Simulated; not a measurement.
# 128-atom supercell of zincblende MgS

What do PBEsol, HSE06 and r²SCAN give for the perfect crystal in this cell, and at what cost?

All numbers are computed with an electronic-structure code (PAW, plane waves).

### Step 1. The system as built

128 atoms (64 Mg, 64 S); a = 15.985 Å, b = 15.985 Å, c = 15.985 Å, α = 60.00°, β = 60.00°, γ = 60.00°.

Steps to follow: (2) PBEsol single point at the Γ point alone, on 1 × data-centre GPU with 8 threads; (3) HSE06 single point at the Γ point alone, on 1 × data-centre GPU with 8 threads; (4) r²SCAN single point at the Γ point alone, on 1 × data-centre GPU with 8 threads.

### Step 2. Single point with PBEsol

File in.yaml:

```yaml
crystal:
  lattice:
    - [0.000000, 11.303065, 11.303065]
    - [11.303065, 0.000000, 11.303065]
    - [11.303065, 11.303065, 0.000000]
  atoms:
    - { symbol: Mg, position: [0.000000, 0.000000, 0.000000] }
    - { symbol: Mg, position: [0.500000, 0.000000, 0.000000] }
    - { symbol: Mg, position: [0.000000, 0.500000, 0.000000] }
    - { symbol: Mg, position: [0.000000, 0.000000, 0.500000] }
    - { symbol: Mg, position: [0.250000, 0.250000, 0.250000] }
    - { symbol: Mg, position: [0.500000, 0.500000, 0.000000] }
    - { symbol: Mg, position: [0.500000, 0.000000, 0.500000] }
    - { symbol: Mg, position: [0.750000, 0.250000, 0.250000] }
    - { symbol: Mg, position: [0.000000, 0.500000, 0.500000] }
    - { symbol: Mg, position: [0.250000, 0.750000, 0.250000] }
    - { symbol: Mg, position: [0.250000, 0.250000, 0.750000] }
    - { symbol: Mg, position: [0.500000, 0.500000, 0.500000] }
    - { symbol: Mg, position: [0.750000, 0.750000, 0.250000] }
    - { symbol: Mg, position: [0.750000, 0.250000, 0.750000] }
    - { symbol: Mg, position: [0.250000, 0.750000, 0.750000] }
    - { symbol: Mg, position: [0.750000, 0.750000, 0.750000] }
    - { symbol: Mg, position: [0.000000, 0.000000, 0.250000] }
    - { symbol: Mg, position: [0.250000, 0.250000, 0.000000] }
    - { symbol: Mg, position: [0.500000, 0.000000, 0.250000] }
    - { symbol: Mg, position: [0.750000, 0.250000, 0.000000] }
    - { symbol: Mg, position: [0.000000, 0.500000, 0.250000] }
    - { symbol: Mg, position: [0.250000, 0.750000, 0.000000] }
    - { symbol: Mg, position: [0.000000, 0.000000, 0.750000] }
    - { symbol: Mg, position: [0.250000, 0.250000, 0.500000] }
    - { symbol: Mg, position: [0.500000, 0.500000, 0.250000] }
    - { symbol: Mg, position: [0.750000, 0.750000, 0.000000] }
    - { symbol: Mg, position: [0.500000, 0.000000, 0.750000] }
    - { symbol: Mg, position: [0.750000, 0.250000, 0.500000] }
    - { symbol: Mg, position: [0.000000, 0.500000, 0.750000] }
    - { symbol: Mg, position: [0.250000, 0.750000, 0.500000] }
    - { symbol: Mg, position: [0.500000, 0.500000, 0.750000] }
    - { symbol: Mg, position: [0.750000, 0.750000, 0.500000] }
    - { symbol: Mg, position: [0.000000, 0.250000, 0.000000] }
    - { symbol: Mg, position: [0.250000, 0.000000, 0.250000] }
    - { symbol: Mg, position: [0.500000, 0.250000, 0.000000] }
    - { symbol: Mg, position: [0.750000, 0.000000, 0.250000] }
    - { symbol: Mg, position: [0.000000, 0.750000, 0.000000] }
    - { symbol: Mg, position: [0.000000, 0.250000, 0.500000] }
    - { symbol: Mg, position: [0.250000, 0.500000, 0.250000] }
    - { symbol: Mg, position: [0.500000, 0.750000, 0.000000] }
    - { symbol: Mg, position: [0.250000, 0.000000, 0.750000] }
    - { symbol: Mg, position: [0.500000, 0.250000, 0.500000] }
    - { symbol: Mg, position: [0.750000, 0.500000, 0.250000] }
    - { symbol: Mg, position: [0.750000, 0.000000, 0.750000] }
    - { symbol: Mg, position: [0.000000, 0.750000, 0.500000] }
    - { symbol: Mg, position: [0.250000, 0.500000, 0.750000] }
    - { symbol: Mg, position: [0.500000, 0.750000, 0.500000] }
    - { symbol: Mg, position: [0.750000, 0.500000, 0.750000] }
    - { symbol: Mg, position: [0.250000, 0.000000, 0.000000] }
    - { symbol: Mg, position: [0.750000, 0.000000, 0.000000] }
    - { symbol: Mg, position: [0.000000, 0.250000, 0.250000] }
    - { symbol: Mg, position: [0.250000, 0.500000, 0.000000] }
    - { symbol: Mg, position: [0.250000, 0.000000, 0.500000] }
    - { symbol: Mg, position: [0.500000, 0.250000, 0.250000] }
    - { symbol: Mg, position: [0.750000, 0.500000, 0.000000] }
    - { symbol: Mg, position: [0.750000, 0.000000, 0.500000] }
    - { symbol: Mg, position: [0.000000, 0.750000, 0.250000] }
    - { symbol: Mg, position: [0.000000, 0.250000, 0.750000] }
    - { symbol: Mg, position: [0.250000, 0.500000, 0.500000] }
    - { symbol: Mg, position: [0.500000, 0.750000, 0.250000] }
    - { symbol: Mg, position: [0.500000, 0.250000, 0.750000] }
    - { symbol: Mg, position: [0.750000, 0.500000, 0.500000] }
    - { symbol: Mg, position: [0.000000, 0.750000, 0.750000] }
    - { symbol: Mg, position: [0.500000, 0.750000, 0.750000] }
    - { symbol: S, position: [0.062500, 0.062500, 0.062500] }
    - { symbol: S, position: [0.562500, 0.062500, 0.062500] }
    - { symbol: S, position: [0.062500, 0.562500, 0.062500] }
    - { symbol: S, position: [0.062500, 0.062500, 0.562500] }
    - { symbol: S, position: [0.312500, 0.312500, 0.312500] }
    - { symbol: S, position: [0.562500, 0.562500, 0.062500] }
    - { symbol: S, position: [0.562500, 0.062500, 0.562500] }
    - { symbol: S, position: [0.812500, 0.312500, 0.312500] }
    - { symbol: S, position: [0.062500, 0.562500, 0.562500] }
    - { symbol: S, position: [0.312500, 0.812500, 0.312500] }
    - { symbol: S, position: [0.312500, 0.312500, 0.812500] }
    - { symbol: S, position: [0.562500, 0.562500, 0.562500] }
    - { symbol: S, position: [0.812500, 0.812500, 0.312500] }
    - { symbol: S, position: [0.812500, 0.312500, 0.812500] }
    - { symbol: S, position: [0.312500, 0.812500, 0.812500] }
    - { symbol: S, position: [0.812500, 0.812500, 0.812500] }
    - { symbol: S, position: [0.062500, 0.062500, 0.312500] }
    - { symbol: S, position: [0.312500, 0.312500, 0.062500] }
    - { symbol: S, position: [0.562500, 0.062500, 0.312500] }
    - { symbol: S, position: [0.812500, 0.312500, 0.062500] }
    - { symbol: S, position: [0.062500, 0.562500, 0.312500] }
    - { symbol: S, position: [0.312500, 0.812500, 0.062500] }
    - { symbol: S, position: [0.062500, 0.062500, 0.812500] }
    - { symbol: S, position: [0.312500, 0.312500, 0.562500] }
    - { symbol: S, position: [0.562500, 0.562500, 0.312500] }
    - { symbol: S, position: [0.812500, 0.812500, 0.062500] }
    - { symbol: S, position: [0.562500, 0.062500, 0.812500] }
    - { symbol: S, position: [0.812500, 0.312500, 0.562500] }
    - { symbol: S, position: [0.062500, 0.562500, 0.812500] }
    - { symbol: S, position: [0.312500, 0.812500, 0.562500] }
    - { symbol: S, position: [0.562500, 0.562500, 0.812500] }
    - { symbol: S, position: [0.812500, 0.812500, 0.562500] }
    - { symbol: S, position: [0.062500, 0.312500, 0.062500] }
    - { symbol: S, position: [0.312500, 0.062500, 0.312500] }
    - { symbol: S, position: [0.562500, 0.312500, 0.062500] }
    - { symbol: S, position: [0.812500, 0.062500, 0.312500] }
    - { symbol: S, position: [0.062500, 0.812500, 0.062500] }
    - { symbol: S, position: [0.062500, 0.312500, 0.562500] }
    - { symbol: S, position: [0.312500, 0.562500, 0.312500] }
    - { symbol: S, position: [0.562500, 0.812500, 0.062500] }
    - { symbol: S, position: [0.312500, 0.062500, 0.812500] }
    - { symbol: S, position: [0.562500, 0.312500, 0.562500] }
    - { symbol: S, position: [0.812500, 0.562500, 0.312500] }
    - { symbol: S, position: [0.812500, 0.062500, 0.812500] }
    - { symbol: S, position: [0.062500, 0.812500, 0.562500] }
    - { symbol: S, position: [0.312500, 0.562500, 0.812500] }
    - { symbol: S, position: [0.562500, 0.812500, 0.562500] }
    - { symbol: S, position: [0.812500, 0.562500, 0.812500] }
    - { symbol: S, position: [0.312500, 0.062500, 0.062500] }
    - { symbol: S, position: [0.812500, 0.062500, 0.062500] }
    - { symbol: S, position: [0.062500, 0.312500, 0.312500] }
    - { symbol: S, position: [0.312500, 0.562500, 0.062500] }
    - { symbol: S, position: [0.312500, 0.062500, 0.562500] }
    - { symbol: S, position: [0.562500, 0.312500, 0.312500] }
    - { symbol: S, position: [0.812500, 0.562500, 0.062500] }
    - { symbol: S, position: [0.812500, 0.062500, 0.562500] }
    - { symbol: S, position: [0.062500, 0.812500, 0.312500] }
    - { symbol: S, position: [0.062500, 0.312500, 0.812500] }
    - { symbol: S, position: [0.312500, 0.562500, 0.562500] }
    - { symbol: S, position: [0.562500, 0.812500, 0.312500] }
    - { symbol: S, position: [0.562500, 0.312500, 0.812500] }
    - { symbol: S, position: [0.812500, 0.562500, 0.562500] }
    - { symbol: S, position: [0.062500, 0.812500, 0.812500] }
    - { symbol: S, position: [0.562500, 0.812500, 0.812500] }
kpoints:
  mp_grid: { grid: [1, 1, 1] }
hamiltonian:
  xc: pbesol
scf:
  occupations: { method: fermi_dirac, width: 0.01 }
output:
  forces: true
  eigenvalues: true
  stress: true
  populations: true
  eigenstates: { kpoints: [[0, 0, 0]], e_range: [-6.0, 6.0], localisation: true }
```

### Step 3. HSE06 single point

in.yaml, as its differences from that of step 2:

```diff
@@ -137,3 +137,3 @@
 hamiltonian:
-  xc: pbesol
+  xc: hse06
 scf:
@@ -143,3 +143,2 @@
   eigenvalues: true
-  stress: true
   populations: true
```

### Step 4. r²SCAN on the same atoms

in.yaml, as its differences from that of step 3:

```diff
@@ -137,3 +137,3 @@
 hamiltonian:
-  xc: hse06
+  xc: r2scan
 scf:
```

What does the calculation give? Wanted: for each run, top filled to lowest empty; energy; pressure.

The runs gave:

```
 level           time  top filled to lowest empty (eV)  energy (eV/atom)  pressure (GPa)
PBEsol    7.1 s (GPU)                             3.31        -1399.8730            0.11
 HSE06  1.8 min (GPU)                             4.56        -1414.8566               -
r²SCAN     12 s (GPU)                             4.17        -1417.7504               -
```

At the same k points, PBEsol gives a spacing 1.25 eV smaller and r²SCAN gives a spacing 0.40 eV smaller than the 4.56 eV of HSE06. Semilocal functionals narrow gaps through self-interaction; exact exchange undoes part of it. The HSE06 single point took about 15 times as long as the PBEsol one on the same kind of device. With one k point the spacing samples only the states that fold onto it, so it can exceed the gap over the zone. Total energies of different functionals don't compare; differences within one functional do.
